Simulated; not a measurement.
Consider vertical energies of changing the electron count of C2H7BOS, SMILES CC(S)BO (the DFT code, driven from Python).

The script, `c2h7bos.py`:
```python
"""Vertical ionisation energy and electron affinity of C2H7BOS."""

from dataclasses import dataclass

import dft as az


@dataclass(frozen=True)
class Settings:
    basis_set: str = "def2-SVPD"
    xc: str = "b3lyp"
    dispersion: str = "d4"


cfg = Settings()


def total_energy(molecule, charge=0, unpaired=0):
    calc = (
        molecule.calculation()
        .basis(gaussian=cfg.basis_set)
        .functional(cfg.xc, dispersion=cfg.dispersion)  # level of theory
    )
    if charge:
        calc = calc.charge(charge)
    if unpaired:
        calc = calc.spin("collinear", total=unpaired)
    report = calc.run(threads=1).report
    if report["published_state_doubts"]:
        print("  doubts:", report["published_state_doubts"])
    return report["free_energy_ev"]

geometry_ang = [
    ("C", (-0.7428, 0.4905, 1.0534)),
    ("C", (0.3824, -0.2138, 0.4171)),
    ("S", (1.7993, 0.8925, 0.2974)),
    ("B", (0.0891, -0.7416, -1.0415)),
    ("O", (-0.344, 0.1703, -2.1235)),
    ("H", (-0.5208, 0.8914, 2.0624)),
    ("H", (-1.037, 1.427, 0.4367)),
    ("H", (-1.6363, -0.1169, 1.116)),
    ("H", (0.6488, -1.06, 1.1061)),
    ("H", (2.7087, -0.1519, -0.0252)),
    ("H", (0.0412, -1.9119, -1.2384)),
    ("H", (-1.3117, 0.2692, -2.0266)),
]
system = az.Crystal.molecule()
for symbol, xyz in geometry_ang:
    system = system.atom(symbol, xyz)

# total-energy differences at one geometry
parent = total_energy(system, 0, 0)
cation = total_energy(system, 1, 1)
print(f"E(N)   = {parent:.5f} eV")
print(f"E(N-1) = {cation:.5f} eV  (1 unpaired)")
print(f"vertical ionisation energy {cation - parent:.3f} eV")
anion = total_energy(system, -1, 1)
print(f"E(N+1) = {anion:.5f} eV  (1 unpaired)")
print(f"vertical electron affinity {parent - anion:.3f} eV" + ("" if anion < parent else " (unbound in this basis)"))
print(f"fundamental gap IP - EA = {cation + anion - 2 * parent:.3f} eV")
```

What does it cost to change the electron count at this fixed geometry?

At this unrelaxed geometry removing an electron costs 9.02 eV and an added one is unbound in this basis (by 0.29 eV).

The output:

```console
$ python c2h7bos.py
E(N)   = -15741.67834 eV
E(N-1) = -15732.65697 eV  (1 unpaired)
vertical ionisation energy 9.021 eV
E(N+1) = -15741.38850 eV  (1 unpaired)
vertical electron affinity -0.290 eV (unbound in this basis)
fundamental gap IP - EA = 9.311 eV
```

Caveats:
- Total energies depend on the basis set; only differences at equal settings carry meaning.
- The geometry is a force-field or estimated start, not a minimum of this method, and the basis set is short of its limit. All parts are taken at fixed geometry, without zero-point energy. At an unrelaxed start these energies can be a whole eV from those at the minimum, and a small affinity can change sign.
- b3lyp holds the VWN-RPA fit, as in Gaussian; the form of ORCA and Turbomole is b3lyp5.
- A negative electron affinity means that the anion is unbound here; its size hangs on the basis and tends to about zero as the basis grows, and so does its part in any gap built on it.
- Hardware and time: 61 s on 1 thread of Arm Neoverse V1, on a shared host, peak memory 0.63 GiB.

(Lines on the test bed's own set-up are left out of the output.)
